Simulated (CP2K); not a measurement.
# CBrO+ (SMILES [O+]#CBr): a first try and a second

Aim: energy and gradient of CBrO+ at RM1.

The calculation is run with CP2K 2026.2.

3 further runs of the same task are left out: 3 set aside as unsound or not needed.

## (1) Starting point

The species is CBrO+ (3 atoms), meant as a singlet with charge +1. As SMILES, `[O+]#CBr`. Geometry: relaxed at GFN2-xTB.

Bond lengths: O1–C2 1.116 Å, C2–Br3 1.708 Å. Angles: O1–C2–Br3 179.9°.

## (2) The input as first written

Contents of mol.inp:

```
&GLOBAL
    PROJECT mol
    RUN_TYPE ENERGY_FORCE
    PRINT_LEVEL MEDIUM
&END GLOBAL

&FORCE_EVAL
    METHOD Quickstep
    &DFT
        CHARGE 2
        &QS
            METHOD RM1
            EPS_DEFAULT 1.0E-10
            &SE
                &COULOMB
                    CUTOFF [angstrom] 50
                    RC_RANGE [angstrom] 0
                &END COULOMB
                &EXCHANGE
                    CUTOFF [angstrom] 50
                    RC_RANGE [angstrom] 0
                &END EXCHANGE
            &END SE
        &END QS
        # isolated system
        &POISSON
            PERIODIC NONE
            POISSON_SOLVER ANALYTIC
        &END POISSON
        # SCF settings
        &SCF
            SCF_GUESS ATOMIC
            EPS_SCF 1.0E-06
            MAX_SCF 150
            &DIAGONALIZATION
                ALGORITHM STANDARD
            &END DIAGONALIZATION
            &MIXING
                METHOD DIRECT_P_MIXING
                ALPHA 0.4
            &END MIXING
        &END SCF
        # extra output
        &PRINT
            &MOMENTS
                PERIODIC F
                REFERENCE COM
                MAX_MOMENT 1
            &END MOMENTS
            &MO ON
                ENERGIES T
                OCCUPATION_NUMBERS T
                NDIGITS 6
                &EACH
                    QS_SCF 0
                &END EACH
                ADD_LAST NUMERIC
            &END MO
            &HIRSHFELD OFF
            &END HIRSHFELD
        &END PRINT
    &END DFT
    &SUBSYS
        # vacuum box
        &CELL
            ABC 14.4 12.4 13.4
            PERIODIC NONE
        &END CELL
        &COORD
            UNIT bohr
            O      2.1339732     0.3638290     1.2132042
            C      0.3211401     0.0538005     0.1824720
            Br    -2.4551322    -0.4176295    -1.3956761
        &END COORD
        &TOPOLOGY
            &CENTER_COORDINATES
            &END CENTER_COORDINATES
        &END TOPOLOGY
    &END SUBSYS
    # extra output
    &PRINT
        &FORCES ON
        &END FORCES
    &END PRINT
&END FORCE_EVAL
```

Started as:

```
$ OMP_NUM_THREADS=1 cp2k.psmp -i mol.inp > mol.out 2>&1
```

Standard output:

```text
CP2K| version string:                                       CP2K version 2026.2
 CP2K| Input file name                                                   mol.inp

[... 33 lines left out ...]
 SEMIEMPIRICAL|                            Exchange Integral cutoff/taper values
 SEMIEMPIRICAL| Cutoff [a.u.]                                             94.486
 SEMIEMPIRICAL| Taper  [a.u.]                                             94.486
 SEMIEMPIRICAL| Range  [a.u.]                                              0.000

 *******************************************************************************
 *   ___                                                                       *
 *  /   \                                                                      *
 * [ABORT]                                                                     *
 *  \___/            Use the LSD option for an odd number of electrons         *
 *    |                                                                        *
 *  O/|                                                                        *
 * /| |                                                                        *
 * / \                                                   qs_environment.F:2033 *
 *******************************************************************************

 ===== Routine Calling Stack =====

            2 qs_init_subsys
            1 CP2K
```

It took 0.95 s on 1 thread of Intel Xeon 6975P-C (Granite Rapids), shared host; peak memory 0.17 GiB.

## (3) What went wrong

The program refused the input.

The log says `\___/            Use the LSD option for an odd number of electrons`. What is wrong: the electron count doesn't fit the spin or reference typed: an even count needs an odd multiplicity, an odd count an even one. To mend it: charge 1 in place of 2. That is the species meant; for the charge typed, the multiplicity would have to change.

## (4) Second attempt

Contents of mol.inp:

```
&GLOBAL
  PROJECT mol
  RUN_TYPE ENERGY_FORCE
  PRINT_LEVEL MEDIUM
&END GLOBAL
&FORCE_EVAL
  METHOD Quickstep
  &DFT
    CHARGE 1
    MULTIPLICITY 1
    &QS
      METHOD RM1
      EPS_DEFAULT 1.0E-10
      &SE
        &COULOMB
          CUTOFF [angstrom] 50
          RC_RANGE [angstrom] 0
        &END COULOMB
        &EXCHANGE
          CUTOFF [angstrom] 50
          RC_RANGE [angstrom] 0
        &END EXCHANGE
      &END SE
    &END QS
    &POISSON
      PERIODIC NONE
      POISSON_SOLVER ANALYTIC
    &END POISSON
    &SCF
      SCF_GUESS ATOMIC
      EPS_SCF 1.0E-06
      MAX_SCF 150
      &DIAGONALIZATION
        ALGORITHM STANDARD
      &END DIAGONALIZATION
      &MIXING
        METHOD DIRECT_P_MIXING
        ALPHA 0.4
      &END MIXING
    &END SCF
    &PRINT
      &MOMENTS
        PERIODIC F
        REFERENCE COM
        MAX_MOMENT 1
      &END MOMENTS
      &MO ON
        ENERGIES T
        OCCUPATION_NUMBERS T
        NDIGITS 6
        &EACH
          QS_SCF 0
        &END EACH
        ADD_LAST NUMERIC
      &END MO
      &HIRSHFELD OFF
      &END HIRSHFELD
    &END PRINT
  &END DFT
  &SUBSYS
    &CELL
      ABC [angstrom] 14.4 12.4 13.4
      PERIODIC NONE
    &END CELL
    &COORD
      UNIT bohr
      O      2.1339732     0.3638290     1.2132042
      C      0.3211401     0.0538005     0.1824720
      Br    -2.4551322    -0.4176295    -1.3956761
    &END COORD
    &TOPOLOGY
      &CENTER_COORDINATES
      &END CENTER_COORDINATES
    &END TOPOLOGY
  &END SUBSYS
  &PRINT
    &FORCES ON
    &END FORCES
  &END PRINT
&END FORCE_EVAL
```

Started as:

```
$ OMP_NUM_THREADS=1 cp2k.psmp -i mol.inp > mol.out 2>&1
```

Standard output:

```text
CP2K| version string:                                       CP2K version 2026.2
[...]
 GLOBAL| Method name                                                        CP2K
[...]
 GLOBAL| Run type                                                   ENERGY_FORCE
[...]
                             - Atoms:                                          3
[...]
                             - Spherical basis functions:                     12
[...]
 Number of electrons:                                                         16
[...]
     1 P_Mix/Diag. 0.40E+00    0.0     0.71681328       -25.8568012142 -2.59E+01
[...]
    15 DIIS/Diag.  0.38E-06    0.0     0.00000054       -29.0320601701 -5.36E-12
  *** SCF run converged in    15 steps ***
  Core-core repulsion energy [eV]:                            656.19145415712353
  Core Hamiltonian energy [eV]:                             -1265.78691245980031
  Two-electron integral energy [eV]:                         -360.81415026672198
  Electronic energy [eV]:                                   -1446.19398759316118
  Total energy [eV]:                                         -790.00253343603765
  Atomic reference energy [eV]:                               798.17689530659345
  Heat of formation [kcal/mol]:                               188.50527784644126
[...]
 SE_DIPOLE| Moment [Debye]         -1.42924830      -0.24262855      -0.81243643
 SE_DIPOLE| Derivative [a.u.]       0.00000000       0.00000000       0.00000000
 ENERGY| Total FORCE_EVAL ( QS ) energy [hartree]            -29.032060170130197
 FORCES| Atomic forces [hartree/bohr]
 FORCES|   Atom     x               y               z               |f|
 FORCES|      1  3.08824924E-02  5.21591923E-03  1.75517771E-02   3.59026327E-02
 FORCES|      2 -2.68450195E-02 -4.48751111E-03 -1.52519781E-02   3.11996099E-02
 FORCES|      3 -4.03747299E-03 -7.28408119E-04 -2.29979907E-03   4.70327995E-03
 FORCES| Sum    -2.22044605E-16  2.77555756E-17  2.22044605E-16
 FORCES| Total atomic force                                       3.15242740E-16
[...]
```

It took 1 s on 1 thread of Intel Xeon 6975P-C (Granite Rapids), shared host; peak memory 0.18 GiB.

## (5) Summary of results

Level: RM1.

| quantity | value |
| --- | --- |
| total energy | -29.03206 Eh |
| HOMO energy | -18.44 eV |
| heat of formation at this unrelaxed shape | 188.5 kcal/mol |
| largest force on an atom | 1.846 eV/Å |

What this shows: The largest force is 1.85 eV/Å: the shape isn't a stationary point for this species at this level.
